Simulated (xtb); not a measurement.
# GFN0-xTB run of CH10AlNSi (SMILES [NH3+][AlH2-][CH2][SiH3])

What is the energy change on altering one bond length of CH10AlNSi at GFN0-xTB? 

Program for the calculation: xtb 6.7.1.

18 further runs of the same task are left out: 18 set aside as unsound or not needed.

### 1 The structure to begin with

CH10AlNSi has 14 atoms, charge 0, and is taken as a singlet. As SMILES, `[NH3+][AlH2-][CH2][SiH3]`. The shape comes from GFN2-xTB, which is rough for such elements, and wasn't checked as a minimum. This is one conformer, not always the lowest.

Bond lengths: N1–Al2 2.061 Å, Al2–C3 2.014 Å, C3–Si4 1.889 Å, N1–H5 1.017 Å, N1–H6 1.017 Å, N1–H7 1.017 Å, Al2–H8 1.568 Å, Al2–H9 1.567 Å, C3–H10 1.101 Å, C3–H11 1.100 Å, Si4–H12 1.476 Å, Si4–H13 1.468 Å, Si4–H14 1.478 Å. Some angles: N1–Al2–C3 103.5°, Al2–C3–Si4 121.7°, N1–Al2–H8 96.3°, N1–Al2–H9 96.5°, C3–Al2–H8 119.0°, C3–Al2–H9 118.7°, Al2–N1–H5 110.3°, Al2–N1–H6 110.5°, Al2–N1–H7 111.0°, Al2–C3–H10 107.1°.

### 2 Energy and gradient at GFN0-xTB

Contents of .CHRG:

```
0
```

Contents of .UHF:

```
0
```

Contents of input.xyz:

```xyz
14

N     -1.76858     0.53354     0.24353
Al    -0.64264    -1.02743     0.98102
C      1.17768    -0.71436     0.17938
Si     1.48792     0.66890    -1.06979
H     -1.37344     1.42405     0.53669
H     -1.77966     0.51505    -0.77364
H     -2.72756     0.48100     0.57811
H     -0.87128    -0.70237     2.49735
H     -1.53353    -2.17891     0.40089
H      1.48810    -1.65616    -0.29884
H      1.89347    -0.57679     1.00386
H      0.62052     0.51441    -2.25401
H      2.87727     0.73470    -1.53777
H      1.15173     1.98438    -0.48678
```

The run is started by

```sh
xtb input.xyz --grad --gfn0 --json > run.log
```

The program printed:

```text
* xtb version 6.7.1
[...]
[WARNING] Please study the warnings concerning your input carefully
-1- prog_main_parseArguments: The use of '--gfn0' is discouraged, please use '--gfn 0' next time
########################################################################
[...]
          :  # basis functions                  48          :
[...]
          :  # electrons                        26          :
[...]
 Zeroth order Hamiltonian       ...        0 min,  0.001 sec ( 12.599%)
[...]
         ::                     SUMMARY                     ::
         :::::::::::::::::::::::::::::::::::::::::::::::::::::
         :: total energy             -13.840404148703 Eh    ::
         :: gradient norm              0.025134699076 Eh/a0 ::
         :: HOMO-LUMO gap              5.273858613596 eV    ::
         ::.................................................::
         :: H0 energy                -13.854628106686 Eh    ::
         :: repulsion energy           0.153877355862 Eh    ::
         :: electrostat energy        -0.136039742225 Eh    ::
         :: -> Gsolv                   0.000000000000 Eh    ::
         ::    -> Gsasa                0.000000000000 Eh    ::
         ::    -> Gshift               0.000000000000 Eh    ::
         :: dispersion energy         -0.003613655654 Eh    ::
         :: short-range corr.         -0.000000000000 Eh    ::
         :: add. restraining           0.000000000000 Eh    ::
         :: total charge              -0.000000000000 e     ::
         :::::::::::::::::::::::::::::::::::::::::::::::::::::
[...]
        13        2.0000           -0.4324590             -11.7678 (HOMO)
        14                         -0.2386483              -6.4939 (LUMO)
[...]
     #   Z          covCN         q      C6AA      α(0)
     1   7          3.329    -1.316    70.014    12.529
     2  13          3.365     0.346   138.107    22.884
     3   6          3.556    -0.521    37.805     9.054
     4  14          3.650     0.518   137.023    21.660
     5   1          0.860     0.362     0.555     1.167
     6   1          0.860     0.361     0.557     1.169
     7   1          0.860     0.362     0.556     1.168
     8   1          0.876    -0.022     3.485     2.923
     9   1          0.877    -0.022     3.488     2.924
    10   1          0.923     0.129     1.546     1.944
    11   1          0.923     0.131     1.531     1.935
    12   1          0.915    -0.106     5.765     3.756
    13   1          0.917    -0.118     6.254     3.911
    14   1          0.914    -0.104     5.695     3.733
[...]
     #   Z sym  total        # sym  WBO       # sym  WBO       # sym  WBO
 ---------------------------------------------------------------------------
     1   7      3.369 --     6      0.959     5      0.959     7      0.956
                             2      0.458
     2  13      3.217 --     8      0.875     9      0.875     3      0.796
                             1      0.458
     3   6      3.718 --     4      1.035    11      0.910    10      0.908
                             2      0.796
     4  14      3.851 --     3      1.035    13      0.891    14      0.885
                            12      0.884
     5   1      0.969 --     1      0.959
     6   1      0.969 --     1      0.959
     7   1      0.969 --     1      0.956
     8   1      0.890 --     2      0.875
     9   1      0.890 --     2      0.875
[...]
          | TOTAL ENERGY              -13.840404148703 Eh   |
          | GRADIENT NORM               0.025134699076 Eh/α |
          | HOMO-LUMO GAP               5.273858613596 eV   |
           -------------------------------------------------
[...]
```

Standard error:

```text
normal termination of xtb
```

Run time: 0.034 s. Hardware: 1 thread of Arm Neoverse N1, shared host.

### 3 The distorted shape at the same level

Contents of coord:

```
$coord
     -4.129811252209      0.970939393107      0.725522551028  n
     -2.002093019448     -1.978866395650      2.119176670678  al
      1.437813239731     -1.387249837814      0.604296620133  c
      2.024081872634      1.226732721336     -1.756292562966  si
     -3.383104871325      2.653759404347      1.279514661723  h
     -4.150749417670      0.935998357062     -1.196650171158  h
     -5.942020811203      0.871653182519      1.357787117805  h
     -2.434160000583     -1.364592021580      4.984625085232  h
     -3.685631126616     -4.154848233635      1.022889853999  h
      2.024422023337     -3.166993901986     -0.299408207186  h
      2.790460302476     -1.127280214849      2.162338015364  h
      0.384933432134      0.934788932343     -3.994144034270  h
      5.437252286602      1.388381783763     -2.905964142666  h
      1.388774846796      3.712629643759     -0.654563335048  h
$end
```

The run is started by

```sh
xtb coord --gfn 0 --json -u 0 --grad > coord.out 2> xtb.err
```

The program printed (excerpt; [...] marks lines left out):

```text
* xtb version 6.7.1
[...]
          :  # basis functions                  48          :
[...]
          :  # electrons                        26          :
[...]
 Zeroth order Hamiltonian       ...        0 min,  0.001 sec ( 12.658%)
[...]
         ::                     SUMMARY                     ::
         :::::::::::::::::::::::::::::::::::::::::::::::::::::
         :: total energy             -13.813935603809 Eh    ::
         :: gradient norm              0.052894868697 Eh/a0 ::
         :: HOMO-LUMO gap              4.450056034826 eV    ::
         ::.................................................::
         :: H0 energy                -13.817235529548 Eh    ::
         :: repulsion energy           0.144131474086 Eh    ::
         :: electrostat energy        -0.136881327436 Eh    ::
         :: -> Gsolv                   0.000000000000 Eh    ::
         ::    -> Gsasa                0.000000000000 Eh    ::
         ::    -> Gshift               0.000000000000 Eh    ::
         :: dispersion energy         -0.003950220911 Eh    ::
         :: short-range corr.         -0.000000000000 Eh    ::
         :: add. restraining           0.000000000000 Eh    ::
         :: total charge              -0.000000000000 e     ::
         :::::::::::::::::::::::::::::::::::::::::::::::::::::
[...]
        13        2.0000           -0.4339432             -11.8082 (HOMO)
        14                         -0.2704066              -7.3581 (LUMO)
[...]
          | TOTAL ENERGY              -13.813935603809 Eh   |
          | GRADIENT NORM               0.052894868697 Eh/α |
          | HOMO-LUMO GAP               4.450056034826 eV   |
           -------------------------------------------------
[...]
```

Standard error:

```text
normal termination of xtb
```

It took 0.035 s on 1 thread of Arm Neoverse N1, shared host.

### 4 Outcome

Level: GFN0-xTB.

| quantity | value |
| --- | --- |
| first shape: total energy | -13.84040 Eh |
| first shape: dipole moment | 5.01 D |
| first shape: HOMO energy | -11.77 eV |
| first shape: LUMO energy | -6.49 eV |
| first shape: HOMO–LUMO gap | 5.27 eV |
| first shape: dispersion energy | -9.49 kJ/mol |
| first shape: largest force on an atom | 0.716 eV/Å |
| first shape: mean polarisability (D4 model) | 90.8 bohr³ |
| distorted shape: total energy | -13.81394 Eh |
| distorted shape: dipole moment | 6.20 D |
| distorted shape: HOMO energy | -11.81 eV |
| distorted shape: LUMO energy | -7.36 eV |
| distorted shape: HOMO–LUMO gap | 4.45 eV |
| distorted shape: dispersion energy | -10.37 kJ/mol |
| distorted shape: largest force on an atom | 2.087 eV/Å |
| distorted shape: mean polarisability (D4 model) | 101.3 bohr³ |
| energy change with the Si4–H13 bond stretched from 1.468 to 1.908 Å | 0.720 eV |

What this shows: With the Si4–H13 bond stretched from 1.468 to 1.908 Å the energy rises by 0.72 eV (69.5 kJ/mol). The first shape isn't relaxed at this level, so the change isn't measured from a minimum. The largest force (first shape) is 0.72 eV/Å: the shape isn't a stationary point for this species at this level.
